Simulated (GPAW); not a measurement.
TaTe in GPAW: the effect of target pressure

The system is TaTe.

```
Ta Te
1.0
     3.42009    0.00000    0.00000
     0.00000    3.42009    0.00000
     0.00000    0.00000    3.42009
Ta Te
1 1
Direct
  0.50000 0.50000 0.50000
  0.00000 0.00000 0.00000
```

The cell was built by a generator and needn't be a form met in nature.

Alike in all runs:

| Quantity | Value |
| --- | --- |
| Program | GPAW 26.7.0 |
| Task | relaxation of cell and atoms |
| Functional | LDA |
| Potentials or basis | the program's PAW data sets (release 1.2.1) made for this functional |
| Cutoff | 600 eV |
| Basis | pw |
| k mesh | 8 × 8 × 8 |
| Occupations | fermi-dirac, width 0.05 eV |
| Spin | no spin polarisation |

Each run relaxes the cell or the atoms first.

```csv
target pressure,target pressure,relaxed volume (Å³/atom)
0 GPa,-,18.81
2 GPa,2 GPa,?
5 GPa,5 GPa,18.30
10 GPa,10 GPa,17.85
20 GPa,20 GPa,17.09
30 GPa,30 GPa,16.47
```

Problem. What does the run with target pressure 2 GPa give?

Solution. Relaxed volume 18.60 Å³/atom.

Worked out: In Murnaghan's law V^(-B') rises as a straight line in P. The other rows fit best with B' = 3.9, V0 = 18.81 Å³/atom and B0 = 172 GPa, which gives 18.60 Å³/atom at 2 GPa, against the run's 18.60.

Caveats: the real-space grid changes only in steps as the cell moves; the volume moved by over 15 % at a fixed basis, so the end points are rough (some runs).

Time and hardware: 6 timed runs behind this (LDA cell relaxation; inputs of 2 atoms) needed 65 s to 1.8 min of wall time each (median 79 s), on one thread of Intel Xeon at 2.5 GHz (Skylake/Cascade Lake). The hosts were shared, so the times are rough.
